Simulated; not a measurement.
What does this script print? It uses the program's Python interface.

Script `slab.py`:
```python
"""Slab calculation for AlPt."""

from dataclasses import dataclass
import warnings

import dft
from ase import Atoms
from ase.build import surface
import numpy as np


@dataclass(frozen=True)
class Settings:
    scf_tol: float = 1e-05
    max_scf: int = 100
    occupations: str = "cold"
    smearing_width: float = 0.1
    xc: str = "r2SCAN"


opts = Settings()

warnings.simplefilter("ignore", dft.DeckWarning)

atoms = Atoms(
    ["Al", "Pt"],
    scaled_positions=[
        (0.0, 0.0, 0.0),
        (0.5, 0.5, 0.5),
    ],
    cell=[
        (3.091546, 0.0, 0.0),
        (0.0, 3.091546, 0.0),
        (0.0, 0.0, 3.091546),
    ],
    pbc=True,
)
# the plane is named in the basis of this cell
slab = surface(atoms, (0, 0, 1), 3, vacuum=7.0)
slab.pbc = True

print(slab.get_chemical_formula(), "area {:.3f} A^2, cell height {:.2f} A".format(np.linalg.norm(np.cross(slab.cell[0], slab.cell[1])), slab.cell[2, 2]))


def common(structure):
    return (
        dft.Crystal.from_ase(structure).calculation()
        .accuracy("medium")
        .scf(tolerance=opts.scf_tol, max_iterations=opts.max_scf, lower_state_search="light", self_checks="low")
        .occupations(opts.occupations, width=opts.smearing_width)
        .functional(opts.xc)
    )


calculation = (
    common(slab)
    .kpoints(6, 6, 1)
    .electric_field(axis=3, dipole_correction=True)
    .potential()
    .forces()
)
done = calculation.run(threads=1, pin="off")
summary = done.report

print(f"slab free energy {summary['free_energy_ev']:.4f} eV, Fermi level {summary['fermi_energy_ev']:.3f} eV")
for key, value in summary["work_function"].items():
    if isinstance(value, float):
        print(f"{key:34s} {value:12.5f}")

# surface energy from the bulk energy at the same settings
bulk = common(atoms).kpoints(7, 7, 7).run(threads=1, pin="off").report
excess = summary["free_energy_ev"] - bulk["free_energy_ev"] * len(slab) / len(atoms)
area = np.linalg.norm(np.cross(slab.cell[0], slab.cell[1]))
print(f"mean surface energy {excess / (2 * area) * 16.02177:.3f} J/m^2 ({1000 * excess / (2 * area):.1f} meV/A^2)")

v = done.potential()
profile = (v.v_es_ev + (0 if v.v_field_ev is None else v.v_field_ev)).mean(axis=(0, 1))
height = done.lattice.cell_ang[2][2]
print("z (A)   planar potential less the Fermi level (eV)")
for i in range(0, len(profile), max(len(profile) // 24, 1)):
    print(f"{i * height / len(profile):6.2f} {profile[i] - summary['fermi_energy_ev']:9.3f}")
```

```console
$ python slab.py
Al3Pt3 area 9.558 A^2, cell height 21.73 A
RunWarning: The output density's exchange-correlation potential varies sharply where the density is thin. Do not read a vacuum level from v_tot or v_xc, or from such a field of the output density. On a cell that repeats whose density bears no net charge and no dipole along the vacuum's axis use v_es (v_loc + v_h of the components); under efield.dipole_correction with no amplitude use v_es + v_field, which holds any external_charges[].barrier, or the levels of the report's work_function block, [...]
slab free energy -39234.6724 eV, Fermi level 4.430 eV
ramp_position                           0.95000
ramp_width                              0.10000
amplitude_v_ang                         0.00000
dipole_field_v_ang                     -0.04033
dipole_moment_e_ang                    -0.04629
phi_plus_ev                             5.27535
phi_minus_ev                            4.39889
vacuum_level_plus_ev                    9.70504
vacuum_level_minus_ev                   8.82859
flatness_plus_ev_ang                    0.00031
flatness_minus_ev_ang                   0.00098
ramp_density_extremum_e_ang3            0.00001
ramp_density_minimum_e_ang3            -0.00000
ramp_density_bound_e_ang3               0.00001
ramp_density_effective_e_ang3           0.00001
plane_spacing_ang                       0.13581
mean surface energy 2.400 J/m^2 (149.8 meV/A^2)
z (A)   planar potential less the Fermi level (eV)
  0.00     4.836
  0.81     4.508
  1.63     4.398
  2.44     4.398
  3.26     4.393
  4.07     4.356
  4.89     4.095
  5.70     2.425
  6.52    -4.172
  7.33    -5.512
  8.15   -13.232
  8.96   -12.889
  9.78    -5.769
 10.59    -5.928
 11.41   -15.409
 12.22    -9.841
 13.04    -5.160
 13.85    -5.408
 14.67   -15.264
 15.48    -2.098
 16.30     4.583
 17.11     5.198
 17.93     5.265
 18.74     5.272
 19.56     5.273
 20.37     5.273
 21.19     5.054
```
(Warnings from the package without file and line, shortened.)

What to keep in mind:
- The settings weren't tested for convergence.
- Spin is left out of this run.
- The mesh is modest for a metal, so energies can be off by several to tens of meV an atom and pressures by half a GPa or more; differences at equal mesh fare better.
- An absolute Fermi energy rests on an arbitrary zero of the periodic potential and has no direct meaning.
- Spin-orbit coupling, which matters for elements this heavy, is left out.
- This cell is a computed structure, which may not be the phase found in nature.
- The slab is thin and cut from the structure as given; a cut can leave two unlike or polar faces, and the surface energy is then their mean. Miller indices refer to the vectors of the cell as typed, and the lattice isn't relaxed for this functional, so relaxation and surface energy can hold strain.
- The script silences the warnings on its input, which a real study should read.
- Wall time of the script: 43 s on 1 thread of Arm Neoverse V1 (shared host), peak memory 0.84 GiB.

(Lines on the test bed's own set-up are left out of the output.)
